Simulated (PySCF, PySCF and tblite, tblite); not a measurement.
**1-(trifluoromethyl)vinyl acetate (C5H5F3O2): a path driven as rotation about a bond, and NMR exchange**

Aim: the barrier and rate of rotation about a bond in 1-(trifluoromethyl)vinyl acetate (C5H5F3O2) (`C=C(OC(C)=O)C(F)(F)F`), and what it does to NMR lines.

Programs: PySCF 2.14.0 with density-fitted response routines of our own, and tblite 0.8.0. All values are computed, except where a source is named. Atoms count from 0 throughout.

## Step 1: The molecule as given

15 atoms, charge 0, multiplicity 1; geometry from: force field or distance geometry start.

Bonds of the start (Å): C0–C1 1.33, C0–H10 1.10, C0–H11 1.08, C1–C6 1.52, C1–O2 1.41, C3–C4 1.50, C3–O5 1.23, C4–H12 1.09, C4–H13 1.08, C4–H14 1.10, C6–F7 1.37, C6–F8 1.36, C6–F9 1.35, O2–C3 1.36.

## Step 2: GFN2-xTB relaxation, start minimum

The job: settings as JSON, then the geometry in Å.

```
{"job": {"xc": "GFN2-xTB", "basis": "xTB", "kind": "relax"}, "charge": 0, "multiplicity": 1}
C     -0.400100    -0.544000    -1.317600
C      0.532300     0.152200    -0.666800
O      0.196800     1.350300    -0.006200
C     -0.017000     1.197000     1.330200
C     -0.311800     2.518700     1.970200
O      0.011100     0.132300     1.952000
C      1.997800    -0.226100    -0.597700
F      2.485600    -0.264900     0.676700
F      2.255200    -1.444100    -1.153100
F      2.754400     0.673300    -1.262200
H     -1.442200    -0.204100    -1.339400
H     -0.175400    -1.465900    -1.839000
H      0.519400     3.205300     1.800200
H     -0.433500     2.393700     3.039100
H     -1.238400     2.936900     1.548600
```

Launch:

```sh
> OMP_NUM_THREADS=1 python ens_run.py task.json out
```

This one command runs the whole study; its stages follow in the order run.

Standard output:

```text
step      E/eV     max force
  0    -967.72582    2.943
  1    -967.79337    3.541
  2    -967.86534    0.466
  3    -967.87364    0.209
  4    -967.87936    0.283
  5    -967.88208    0.207
  6    -967.88574    0.177
  7    -967.88801    0.125
  8    -967.88935    0.106
  9    -967.89136    0.105
 10    -967.89308    0.109
 11    -967.89502    0.124
 12    -967.89709    0.156
 13    -967.89929    0.157
 14    -967.90097    0.098
 15    -967.90202    0.082
 16    -967.90282    0.087
 17    -967.90367    0.101
 18    -967.90477    0.104
 19    -967.90598    0.090
 20    -967.90700    0.067
 21    -967.90770    0.059
 22    -967.90830    0.070
 23    -967.90898    0.069
 24    -967.90964    0.066
 25    -967.91016    0.070
 26    -967.91058    0.064
 27    -967.91106    0.053
 28    -967.91168    0.067
 29    -967.91240    0.066
 30    -967.91308    0.056
 31    -967.91371    0.079
 32    -967.91450    0.101
 33    -967.91561    0.118
 34    -967.91701    0.127
 35    -967.91858    0.128
 36    -967.92006    0.264
 37    -967.91965    0.351
 38    -967.92290    0.216
 39    -967.92457    0.190
 40    -967.92741    0.386
 41    -967.93058    0.165
 42    -967.93326    0.526
 43    -967.93773    0.142
 44    -967.94030    0.154
 45    -967.94512    0.259
 46    -967.95011    0.145
 47    -967.95223    0.517
 48    -967.95562    0.146
 49    -967.95750    0.131
 50    -967.96379    0.163
 51    -967.96590    0.138
 52    -967.96979    0.093
 53    -967.97104    0.086
 54    -967.97209    0.099
 55    -967.97326    0.108
 56    -967.97496    0.175
 57    -967.97639    0.225
 58    -967.97762    0.219
 59    -967.97910    0.230
 60    -967.98078    0.139
 61    -967.98227    0.151
 62    -967.98323    0.085
 63    -967.98380    0.149
 64    -967.98458    0.077
 65    -967.98548    0.056
 66    -967.98624    0.087
 67    -967.98672    0.098
 68    -967.98749    0.111
 69    -967.98831    0.091
 70    -967.98903    0.069
 71    -967.98945    0.058
 72    -967.98976    0.048
 73    -967.99017    0.060
 74    -967.99052    0.147
 75    -967.99095    0.053
 76    -967.99119    0.038
 77    -967.99156    0.035
 78    -967.99180    0.043
 79    -967.99228    0.048
 80    -967.99262    0.055
 81    -967.99304    0.065
 82    -967.99352    0.064
 83    -967.99407    0.077
 84    -967.99452    0.067
 85    -967.99463    0.184
 86    -967.99506    0.046
 87    -967.99524    0.039
 88    -967.99561    0.035
 89    -967.99579    0.042
 90    -967.99611    0.081
 91    -967.99651    0.075
 92    -967.99714    0.076
 93    -967.99793    0.062
 94    -967.99180    0.961
 95    -967.99867    0.108
 96    -967.99910    0.067
 97    -967.99662    0.778
 98    -968.00018    0.064
 99    -968.00076    0.046
100    -967.99779    0.835
101    -968.00175    0.044
102    -968.00233    0.043
103    -968.00089    0.661
104    -968.00348    0.051
105    -968.00394    0.065
106    -968.00453    0.194
107    -968.00480    0.068
108    -968.00495    0.019
109    -968.00504    0.022
110    -968.00508    0.014
111    -968.00510    0.010
112    -968.00512    0.010
113    -968.00514    0.015
114    -968.00516    0.014
115    -968.00518    0.012
116    -968.00522    0.015
117    -968.00528    0.021
118    -968.00539    0.032
119    -968.00556    0.032
120    -968.00578    0.034
121    -968.00599    0.038
122    -968.00616    0.034
123    -968.00627    0.045
124    -968.00644    0.047
125    -968.00658    0.056
126    -968.00673    0.020
127    -968.00681    0.018
128    -968.00689    0.016
129    -968.00693    0.015
130    -968.00696    0.027
131    -968.00699    0.021
132    -968.00702    0.011
133    -968.00704    0.011
134    -968.00706    0.015
135    -968.00708    0.019
136    -968.00710    0.025
137    -968.00712    0.029
138    -968.00714    0.028
139    -968.00717    0.029
140    -968.00721    0.025
141    -968.00726    0.025
142    -968.00731    0.023
143    -968.00737    0.038
144    -968.00744    0.042
145    -968.00755    0.036
146    -968.00766    0.043
147    -968.00779    0.035
148    -968.00795    0.040
149    -968.00810    0.084
150    -968.00832    0.055
151    -968.00850    0.079
152    -968.00867    0.038
153    -968.00873    0.033
154    -968.00879    0.028
155    -968.00882    0.017
156    -968.00886    0.024
157    -968.00889    0.018
158    -968.00891    0.012
159    -968.00893    0.011
160    -968.00895    0.010
161    -968.00896    0.008
162    -968.00897    0.008
163    -968.00897    0.007
164    -968.00898    0.008
165    -968.00899    0.007
166    -968.00900    0.008
167    -968.00901    0.009
168    -968.00902    0.009
169    -968.00902    0.008
170    -968.00903    0.006
171    -968.00903    0.006
172    -968.00904    0.006
173    -968.00904    0.006
174    -968.00905    0.006
175    -968.00905    0.007
176    -968.00906    0.010
177    -968.00907    0.009
178    -968.00907    0.008
179    -968.00908    0.009
180    -968.00909    0.011
181    -968.00911    0.015
182    -968.00913    0.017
183    -968.00918    0.017
184    -968.00924    0.022
185    -968.00934    0.036
186    -968.00949    0.039
187    -968.00969    0.037
188    -968.00990    0.039
189    -968.00996    0.041
190    -968.00996    0.103
191    -968.01026    0.024
192    -968.01035    0.027
193    -968.01014    0.132
194    -968.01062    0.037
195    -968.01074    0.021
196    -968.01048    0.148
197    -968.01099    0.031
198    -968.01110    0.030
199    -968.01102    0.123
200    -968.01136    0.024
201    -968.01147    0.021
202    -968.01146    0.107
203    -968.01172    0.019
204    -968.01181    0.022
205    -968.01191    0.060
206    -968.01200    0.021
207    -968.01206    0.017
208    -968.01224    0.024
209    -968.01236    0.031
210    -968.01251    0.028
211    -968.01260    0.044
212    -968.01258    0.067
213    -968.01276    0.029
214    -968.01283    0.070
215    -968.01293    0.041
216    -968.01304    0.027
217    -968.01309    0.018
218    -968.01315    0.026
219    -968.01320    0.020
220    -968.01325    0.021
221    -968.01330    0.016
222    -968.01337    0.015
223    -968.01340    0.037
224    -968.01342    0.050
225    -968.01347    0.013
226    -968.01349    0.016
227    -968.01352    0.016
228    -968.01354    0.014
229    -968.01357    0.017
230    -968.01359    0.013
231    -968.01361    0.015
232    -968.01362    0.010
233    -968.01364    0.009
234    -968.01365    0.009
235    -968.01366    0.012
236    -968.01369    0.009
237    -968.01370    0.008
238    -968.01371    0.010
239    -968.01372    0.008
240    -968.01372    0.005
241    -968.01372    0.004
242    -968.01373    0.005
243    -968.01374    0.005
244    -968.01374    0.006
245    -968.01375    0.005
246    -968.01375    0.004
247    -968.01376    0.003
248    -968.01376    0.002
```

The energy fell by 0.288 eV, and the atoms moved 0.78 Å (root mean square).

## Step 3: Relaxed scan, rotation

The job: settings as JSON, then the geometry in Å.

```
{"job": {"xc": "GFN2-xTB", "basis": "xTB", "coordinate": [["t", [4, 3, 2, 1], 0.5], ["t", [5, 3, 2, 1], 0.5]], "kind": "drive"}, "charge": 0, "multiplicity": 1}
C     -0.245140    -0.776260    -0.936859
C      0.701557    -0.034078    -0.386686
O      0.598051     0.991529     0.520066
C     -0.580666     1.436893     1.031405
C     -0.304719     2.560263     1.984970
O     -1.654368     0.990696     0.752819
C      2.174907    -0.224083    -0.706218
F      2.888447    -0.523394     0.388208
F      2.383325    -1.208750    -1.585860
F      2.719038     0.884217    -1.227922
H     -1.283751    -0.632504    -0.703242
H      0.018622    -1.546996    -1.638277
H      0.217068     3.358909     1.462767
H      0.341334     2.205484     2.784725
H     -1.239694     2.928670     2.394965
```

Standard output:

```text
point  coordinate     E/eV
  0    104.600     -967.99218
  1    119.200     -967.92840
  2    134.000     -967.82866
  3    148.900     -967.70893
  4    164.400     -967.63553
  5    179.800     -967.59141
  6    195.100     -967.59180
  7    210.200     -967.61361
  8    225.200     -967.64064
  9    240.100     -967.65945
 10    255.000     -967.66484
 11    269.900     -967.65728
```

The highest point is number 5, 9.2 kcal/mol above the first.

## Step 4: Nudged elastic band, leg 1

Changed since step 3:

```diff
@@ -1,2 +1,2 @@
-{"job": {"xc": "GFN2-xTB", "basis": "xTB", "coordinate": [["t", [4, 3, 2, 1], 0.5], ["t", [5, 3, 2, 1], 0.5]], "kind": "drive"}, "charge": 0, "multiplicity": 1}
+{"job": {"xc": "GFN2-xTB", "basis": "xTB", "kind": "neb"}, "charge": 0, "multiplicity": 1}
 C     -0.245140    -0.776260    -0.936859
```

Standard output:

```text
image   E - E0 / eV
  0       0.0000
  1       0.0849
  2       0.2994
  3       0.4225
  4       0.3465
  5       0.3102
  6       0.2919
```

The highest point is number 3, 9.7 kcal/mol above the first.

## Step 5: Saddle search, leg 1

The job: settings as JSON, then the geometry in Å.

```
{"job": {"xc": "GFN2-xTB", "basis": "xTB", "kind": "saddle"}, "charge": 0, "multiplicity": 1}
C     -0.704634    -0.800674    -1.281777
C      0.291911    -0.740164    -0.410778
O      0.207637    -0.455119     0.913728
C     -0.913471     0.231344     1.399993
C     -0.846427     1.697706     1.117189
O     -1.740364    -0.339190     2.031951
C      1.736628    -0.977197    -0.812206
F      2.381915    -1.791811     0.021902
F      1.840472    -1.501706    -2.038282
F      2.422493     0.180862    -0.834060
H     -1.721317    -0.623615    -0.978801
H     -0.523312    -1.054386    -2.308628
H     -0.613623     1.882059     0.070839
H     -0.036783     2.115431     1.715821
H     -1.781125     2.176460     1.393110
```

Standard output:

```text
step      E/eV     max force
  0    -967.59126   0.0400
  1    -967.59189   0.1072
  2    -967.59168   0.0294
  3    -967.59196   0.0706
  4    -967.59185   0.0220
  5    -967.59215   0.0128
  6    -967.59300   0.0214
  7    -967.59356   0.0516
  8    -967.59326   0.0110
  9    -967.59359   0.0153
 10    -967.59384   0.0188
 11    -967.59402   0.0124
 12    -967.59416   0.0340
 13    -967.59410   0.0042
 14    -967.59418   0.0103
 15    -967.59424   0.0133
 16    -967.59427   0.0073
 17    -967.59427   0.0030
lowest wavenumbers (cm-1): -87.2 22.2 46.7 99.1 127.2 197.6
```

Point group C1; 1 imaginary mode, 87i cm⁻¹, carried by O5, O2, C4, C0. It was not shown to link both ends.

## Step 6: Saddle search, leg 1

The job: settings as JSON, then the geometry in Å.

```
{"job": {"xc": "GFN2-xTB", "basis": "xTB", "kind": "saddle"}, "charge": 0, "multiplicity": 1}
C     -0.688250    -0.909320    -1.310626
C      0.289961    -0.767643    -0.429504
O      0.193562    -0.358810     0.862458
C     -0.968325     0.291611     1.303556
C     -0.842004     1.773532     1.172091
O     -1.869814    -0.318140     1.775995
C      1.749162    -0.997275    -0.775897
F      2.369889    -1.806965     0.082786
F      1.908761    -1.519762    -1.995929
F      2.424620     0.166249    -0.767776
H     -1.710965    -0.713080    -1.044016
H     -0.486343    -1.245037    -2.309440
H     -0.537840     2.034353     0.160518
H     -0.055119     2.108198     1.847417
H     -1.777295     2.262090     1.428367
```

Standard output:

```text
step      E/eV     max force
  0    -967.59141   0.1182
  1    -967.59129   0.1621
  2    -967.59136   0.2868
  3    -967.59175   0.0795
  4    -967.59205   0.1194
  5    -967.59319   0.0585
  6    -967.59395   0.0765
  7    -967.59407   0.0282
  8    -967.59417   0.0085
  9    -967.59369   0.1237
 10    -967.59422   0.0196
 11    -967.59425   0.0248
 12    -967.59427   0.0073
 13    -967.59427   0.0014
lowest wavenumbers (cm-1): -87.2 21.7 46.7 99.2 127.1 197.6
```

Point group C1; 1 imaginary mode, 87i cm⁻¹, carried by O5, O2, C4, C0. It was not shown to link both ends.

## Step 7: Nudged elastic band, leg 2

The job: settings as JSON, then the geometry in Å.

```
{"job": {"xc": "GFN2-xTB", "basis": "xTB", "kind": "neb"}, "charge": 0, "multiplicity": 1}
C     -0.261578    -0.618747    -1.205568
C      0.378232    -0.203500    -0.122193
O     -0.206253    -0.120937     1.105895
C     -0.390469     1.055212     1.795119
C     -0.035299     2.321086     1.070575
O     -0.835932     0.988829     2.896508
C      1.871044     0.096011    -0.186266
F      2.554482    -0.908513    -0.746408
F      2.127111     1.186291    -0.937972
F      2.406633     0.324457     1.013673
H     -1.311422    -0.846385    -1.167133
H      0.256053    -0.754351    -2.137448
H     -0.310203     2.269715     0.018788
H      1.037563     2.495011     1.146097
H     -0.545907     3.151062     1.551007
```

Standard output:

```text
image   E - E0 / eV
  0       0.0000
  1       0.0184
  2       0.0313
  3       0.0539
  4       0.0484
  5       0.0234
  6       0.0115
```

The highest point is number 3, 1.2 kcal/mol above the first.

## Step 8: Saddle search, leg 2

The job: settings as JSON, then the geometry in Å.

```
{"job": {"xc": "GFN2-xTB", "basis": "xTB", "kind": "saddle"}, "charge": 0, "multiplicity": 1}
C     -0.697293    -0.754153    -1.482975
C      0.122172    -0.804484    -0.443369
O     -0.243355    -0.824771     0.870145
C     -0.772953     0.223435     1.581665
C     -0.796812     1.574309     0.927212
O     -1.143950     0.000093     2.691156
C      1.629598    -0.911660    -0.625759
F      2.187115    -1.798439     0.195396
F      1.962185    -1.256082    -1.875055
F      2.225700     0.272711    -0.385639
H     -1.761894    -0.673498    -1.353207
H     -0.313639    -0.807397    -2.485487
H     -0.665209     1.529473    -0.148952
H      0.005895     2.169164     1.362837
H     -1.737560     2.061299     1.172033
```

Standard output:

```text
step      E/eV     max force
  0    -967.66792   0.0292
  1    -967.66952   0.1316
  2    -967.66906   0.0314
  3    -967.66992   0.0117
  4    -967.67035   0.0617
  5    -967.66986   0.0316
  6    -967.67005   0.0095
  7    -967.67027   0.0093
  8    -967.67049   0.0112
  9    -967.67063   0.0120
 10    -967.67076   0.0135
 11    -967.67088   0.0100
 12    -967.67105   0.0145
 13    -967.67129   0.0214
 14    -967.67153   0.0281
 15    -967.67177   0.0330
 16    -967.67207   0.0177
 17    -967.67242   0.0299
 18    -967.67272   0.0380
 19    -967.67302   0.0349
 20    -967.67342   0.0203
 21    -967.67379   0.0551
 22    -967.67363   0.0119
 23    -967.67380   0.0315
 24    -967.67372   0.0094
 25    -967.67383   0.0083
 26    -967.67402   0.0102
 27    -967.67423   0.0088
 28    -967.67451   0.0137
 29    -967.67476   0.0308
 30    -967.67494   0.0257
 31    -967.67520   0.0478
 32    -967.67541   0.0641
 33    -967.67553   0.0086
 34    -967.67560   0.0375
 35    -967.67573   0.0107
 36    -967.67588   0.0169
 37    -967.67601   0.0279
 38    -967.67616   0.0229
 39    -967.67631   0.0511
 40    -967.67626   0.0032
lowest wavenumbers (cm-1): -110.8 -6.6 45.1 81.8 154.1 213.2
```

It was not shown to link both ends.

## Step 9: Saddle search, leg 2

The job: settings as JSON, then the geometry in Å.

```
{"job": {"xc": "GFN2-xTB", "basis": "xTB", "kind": "saddle"}, "charge": 0, "multiplicity": 1}
C     -0.680331    -0.665910    -1.514402
C      0.112579    -0.797004    -0.460955
O     -0.295204    -0.858697     0.838716
C     -0.753911     0.197635     1.587811
C     -0.806317     1.553325     0.941802
O     -1.064603    -0.028118     2.714940
C      1.620827    -0.945147    -0.615942
F      2.157753    -1.768534     0.279992
F      1.959315    -1.397996    -1.828810
F      2.234565     0.247164    -0.471887
H     -1.744915    -0.560490    -1.396822
H     -0.281798    -0.679894    -2.512630
H     -0.603199     1.530086    -0.124121
H     -0.068208     2.185659     1.434199
H     -1.786552     1.987919     1.128108
```

Standard output:

```text
step      E/eV     max force
  0    -967.65728   0.0781
  1    -967.66476   0.2040
  2    -967.66103   0.0555
  3    -967.66404   0.0917
  4    -967.66570   0.1722
  5    -967.66518   0.0258
  6    -967.66630   0.0226
  7    -967.66768   0.0451
  8    -967.66860   0.0674
  9    -967.66931   0.0872
 10    -967.66863   0.1178
 11    -967.67037   0.0524
 12    -967.67127   0.0867
 13    -967.67204   0.0340
 14    -967.67095   0.2450
 15    -967.67240   0.0456
 16    -967.67275   0.0092
 17    -967.67295   0.0548
 18    -967.67294   0.0051
 19    -967.67317   0.0187
 20    -967.67304   0.0032
lowest wavenumbers (cm-1): -115.6 5.9 20.0 63.6 164.7 203.1
```

Point group C1; 1 imaginary mode, 116i cm⁻¹, carried by H13, H14, H12. It was not shown to link both ends.

## Step 10: Shieldings, start: PBE0/pcSseg-1

The job: settings as JSON, then the geometry in Å.

```
{"job": {"kind": "nmr", "xc": "PBE0", "basis": "pcSseg-1", "pop": false}, "charge": 0, "multiplicity": 1}
C     -0.245140    -0.776260    -0.936859
C      0.701557    -0.034078    -0.386686
O      0.598051     0.991529     0.520066
C     -0.580666     1.436893     1.031405
C     -0.304719     2.560263     1.984970
O     -1.654368     0.990696     0.752819
C      2.174907    -0.224083    -0.706218
F      2.888447    -0.523394     0.388208
F      2.383325    -1.208750    -1.585860
F      2.719038     0.884217    -1.227922
H     -1.283751    -0.632504    -0.703242
H      0.018622    -1.546996    -1.638277
H      0.217068     3.358909     1.462767
H      0.341334     2.205484     2.784725
H     -1.239694     2.928670     2.394965
```

Standard output:

```text
coarse grid: 13960 points
cycle   1  E = -642.4196379872  dE =  1.851e+00  |g| = 1.233e+00  |ddm| = 3.509e+00
cycle   2  E = -641.8696560047  dE =  5.500e-01  |g| = 2.154e+00  |ddm| = 1.942e+00
cycle   3  E = -642.6684723269  dE = -7.988e-01  |g| = 3.592e-01  |ddm| = 1.469e+00
cycle   4  E = -642.6915624141  dE = -2.309e-02  |g| = 1.025e-01  |ddm| = 2.960e-01
cycle   5  E = -642.6931943824  dE = -1.632e-03  |g| = 2.624e-02  |ddm| = 6.250e-02
cycle   6  E = -642.6933377292  dE = -1.433e-04  |g| = 6.499e-03  |ddm| = 1.986e-02
cycle   7  E = -642.6933453911  dE = -7.662e-06  |g| = 2.673e-03  |ddm| = 6.270e-03
final grid: 140128 points
cycle   8  E = -642.7924356440  dE = -2.959e-05  |g| = 1.557e-02  |ddm| = 2.869e-02
cycle   9  E = -642.7923618547  dE =  7.379e-05  |g| = 2.557e-02  |ddm| = 2.349e-02
cycle  10  E = -642.7924785265  dE = -1.167e-04  |g| = 2.219e-03  |ddm| = 1.533e-02
cycle  11  E = -642.7924793714  dE = -8.449e-07  |g| = 5.127e-04  |ddm| = 1.510e-03
cycle  12  E = -642.7924794096  dE = -3.825e-08  |g| = 2.224e-04  |ddm| = 5.046e-04
cycle  13  E = -642.7924794196  dE = -1.003e-08  |g| = 7.328e-05  |ddm| = 1.995e-04
cycle  14  E = -642.7924794207  dE = -1.051e-09  |g| = 1.311e-05  |ddm| = 5.102e-05
cycle  15  E = -642.7924794207  dE = -3.820e-11  |g| = 3.364e-06  |ddm| = 1.175e-05
converged SCF energy = -642.7924794207

GIAO shielding tensors (ppm)
atom      isotropic    diamagn.    paramagn.     s11        s22        s33       span
  0 C       76.745     258.575    -181.830    -27.408     81.126    176.517    203.925
  1 C       34.519     256.356    -221.836    -69.203     76.530     96.231    165.435
  2 O       98.691     405.987    -307.296    -80.141    136.418    239.795    319.936
  3 C       12.270     249.893    -237.624    -97.803     62.650     71.962    169.765
  4 C      162.466     248.811     -86.346    139.090    154.571    193.735     54.644
  5 O     -136.189     405.344    -541.532   -449.069   -228.611    269.113    718.182
  6 C       58.302     242.208    -183.906     49.534     60.786     64.588     15.054
  7 F      255.721     472.653    -216.932    172.885    250.904    343.373    170.488
  8 F      268.417     472.014    -203.597    188.916    264.042    352.293    163.378
  9 F      255.615     471.527    -215.912    172.752    250.749    343.345    170.592
 10 H       24.545      32.967      -8.422     20.032     24.625     28.978      8.946
 11 H       25.820      31.436      -5.616     23.454     23.865     30.143      6.689
 12 H       29.268      27.729       1.539     25.448     28.751     33.605      8.157
 13 H       29.263      28.234       1.029     25.466     28.714     33.609      8.143
 14 H       29.778      26.527       3.251     25.634     28.020     35.680     10.046
```

Run time: 42 s. Hardware: 1 thread of Intel Xeon Platinum 8259CL at 2.50GHz, shared host; peak memory 0.86 GiB.

In short: HOMO -8.19 eV, LUMO -0.99 eV; dipole 1.53 D.

(Part 1 of 3 ends here.)
